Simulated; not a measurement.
# An O vacancy in rocksalt MgO, 63 atoms, charge 0, part 3 of 3

PAW. The steps go on from the part before.

**5. Single point with HSE06**

in.yaml reads:

```yaml
crystal:
  lattice:
    - [8.428808, 0.000000, 0.000000]
    - [0.000000, 8.428808, 0.000000]
    - [0.000000, 0.000000, 8.428808]
  atoms:
    - { symbol: O, position: [0.251145, 0.999972, 0.003643] }
    - { symbol: O, position: [0.248590, 0.000058, 0.501186] }
    - { symbol: O, position: [0.253038, 0.500043, 0.006044] }
    - { symbol: O, position: [0.751111, 0.000058, 0.998665] }
    - { symbol: O, position: [0.746133, 0.000144, 0.498631] }
    - { symbol: O, position: [0.749877, 0.500058, 0.999899] }
    - { symbol: O, position: [0.743733, 0.500073, 0.496738] }
    - { symbol: O, position: [0.001550, 0.251367, 0.997578] }
    - { symbol: O, position: [0.992884, 0.243748, 0.492400] }
    - { symbol: O, position: [0.001525, 0.748896, 0.997680] }
    - { symbol: O, position: [0.992810, 0.756464, 0.492326] }
    - { symbol: O, position: [0.501689, 0.250263, 0.001205] }
    - { symbol: O, position: [0.498061, 0.251367, 0.501066] }
    - { symbol: O, position: [0.501665, 0.749773, 0.001181] }
    - { symbol: O, position: [0.498164, 0.748896, 0.501041] }
    - { symbol: O, position: [0.999115, 0.000144, 0.245649] }
    - { symbol: O, position: [0.001669, 0.000058, 0.748107] }
    - { symbol: O, position: [0.997222, 0.500073, 0.243248] }
    - { symbol: O, position: [0.125126, 0.500063, 0.624651] }
    - { symbol: O, position: [0.499149, 0.000058, 0.250627] }
    - { symbol: O, position: [0.504127, 0.999972, 0.750661] }
    - { symbol: O, position: [0.500382, 0.500058, 0.249394] }
    - { symbol: O, position: [0.506529, 0.500043, 0.752554] }
    - { symbol: O, position: [0.248736, 0.251220, 0.251612] }
    - { symbol: O, position: [0.257449, 0.243654, 0.756965] }
    - { symbol: O, position: [0.248710, 0.748749, 0.251715] }
    - { symbol: O, position: [0.257377, 0.756370, 0.756893] }
    - { symbol: O, position: [0.748596, 0.250343, 0.248112] }
    - { symbol: O, position: [0.752096, 0.251220, 0.748252] }
    - { symbol: O, position: [0.748571, 0.749853, 0.248087] }
    - { symbol: O, position: [0.752198, 0.748749, 0.748226] }
    - { symbol: Mg, position: [0.001089, 0.000020, 0.995774] }
    - { symbol: Mg, position: [0.998622, 0.000151, 0.498139] }
    - { symbol: Mg, position: [0.999046, 0.500128, 0.003797] }
    - { symbol: Mg, position: [0.973964, 0.500158, 0.473480] }
    - { symbol: Mg, position: [0.501171, 0.000025, 0.000688] }
    - { symbol: Mg, position: [0.496257, 0.000020, 0.500606] }
    - { symbol: Mg, position: [0.505476, 0.500041, 0.004993] }
    - { symbol: Mg, position: [0.504284, 0.500128, 0.498563] }
    - { symbol: Mg, position: [0.251109, 0.245852, 0.002277] }
    - { symbol: Mg, position: [0.242892, 0.256888, 0.506905] }
    - { symbol: Mg, position: [0.251139, 0.754208, 0.002217] }
    - { symbol: Mg, position: [0.242870, 0.743226, 0.506885] }
    - { symbol: Mg, position: [0.751943, 0.249002, 0.997858] }
    - { symbol: Mg, position: [0.747559, 0.245908, 0.498638] }
    - { symbol: Mg, position: [0.751918, 0.751114, 0.997833] }
    - { symbol: Mg, position: [0.747499, 0.754264, 0.498667] }
    - { symbol: Mg, position: [0.249170, 0.000095, 0.253519] }
    - { symbol: Mg, position: [0.251637, 0.999965, 0.751154] }
    - { symbol: Mg, position: [0.251213, 0.499988, 0.245493] }
    - { symbol: Mg, position: [0.276296, 0.499955, 0.775813] }
    - { symbol: Mg, position: [0.749088, 0.000091, 0.248605] }
    - { symbol: Mg, position: [0.754002, 0.000095, 0.748687] }
    - { symbol: Mg, position: [0.744783, 0.500076, 0.244300] }
    - { symbol: Mg, position: [0.745979, 0.499988, 0.750730] }
    - { symbol: Mg, position: [0.999121, 0.245907, 0.247075] }
    - { symbol: Mg, position: [0.007387, 0.256890, 0.742409] }
    - { symbol: Mg, position: [0.999151, 0.754264, 0.247015] }
    - { symbol: Mg, position: [0.007368, 0.743223, 0.742388] }
    - { symbol: Mg, position: [0.498342, 0.249001, 0.251460] }
    - { symbol: Mg, position: [0.502761, 0.245851, 0.750625] }
    - { symbol: Mg, position: [0.498316, 0.751115, 0.251434] }
    - { symbol: Mg, position: [0.502701, 0.754209, 0.750655] }
  symmetry: { detect: false }
kpoints:
  mp_grid: { grid: [1, 1, 1], shift: [0.25, 0.25, 0.25] }
hamiltonian:
  xc: hse06
scf:
  occupations: { method: fermi_dirac, width: 0.01 }
output:
  forces: true
  eigenvalues: true
  populations: true
  eigenstates: { kpoints: [[0.25, 0.25, 0.25]], e_range: [-6.0, 6.0], localisation: true }
```

Command:

```sh
dft run in.yaml --threads 8 --pin off --max-ram 118750MiB --runs-dir r --events-out ev --progress --plain --backend cuda --devices 0,
```

From the report of the run (the log itself wasn't saved):

| item | value |
| --- | --- |
| plane waves | 11753 |
| k points | 1 |
| bands | 316 |
| electrons | 506 |
| SCF iterations | 18 |
| outer exchange loops | 2 |
| free energy (eV) | -79242.7037 |
| E at zero smearing (eV) | -79242.7037 |
| Fermi energy (eV) | 12.010 |
| largest force (eV/Å) | 0.108 on atom 35 |

Run time: 16 s. Hardware: 1 × NVIDIA GB300 Max-Q with 8 threads of Arm Neoverse-V2, shared host; peak host memory 2.8 GiB.

The program warns that the k points sampled are too few to trust the gap.

At the single k point (¼, ¼, ¼) the filled levels end at 11.175 eV and the empty ones begin at 12.846 eV, a spacing of 1.67 eV.

Frontier states and how far they spread:

| level (eV) | spin | filling | atoms sharing it | main element | its share | largest atom |
| --- | --- | --- | --- | --- | --- | --- |
| 0.00 | both | 2.00 | 18.6 | Mg | 0.64 | – |
| 1.67 | both | 0.00 | 13.0 | Mg | 0.58 | O19 (0.18) |

**6. Results**

What follows sums up all 3 parts.

```
                   level         time  top filled to lowest empty (eV)
      PBEsol, relaxation  3.8 s (GPU)                             3.09
                   HSE06   16 s (GPU)                             4.25
HSE06, at the band's top   16 s (GPU)                             1.67
```

```
                   quantity                             value
                 relaxation  4 recorded steps, 0.39 eV gained
              largest shift    0.07 Å (Mg51 and others alike)
barrier forwards, backwards                     4.27, 4.27 eV
                       jump                       O by 3.00 Å
            band iterations                                 7
    top less start by HSE06                           4.80 eV
```

**Reading.** The relaxation lowers the energy by 0.39 eV; the largest shift is 0.07 Å (Mg51 and others alike). The PBEsol barrier is 4.27 eV forwards and 4.27 eV back, about 165 times kT at 300 K. The cell's size and k points aren't converged for it. The top is a first-order saddle. On the same two geometries HSE06 gives 4.80 eV. At the same k points, PBEsol gives a spacing 1.16 eV smaller than the 4.25 eV of HSE06. In a defect cell this spacing can involve defect levels, so it need not be the gap.
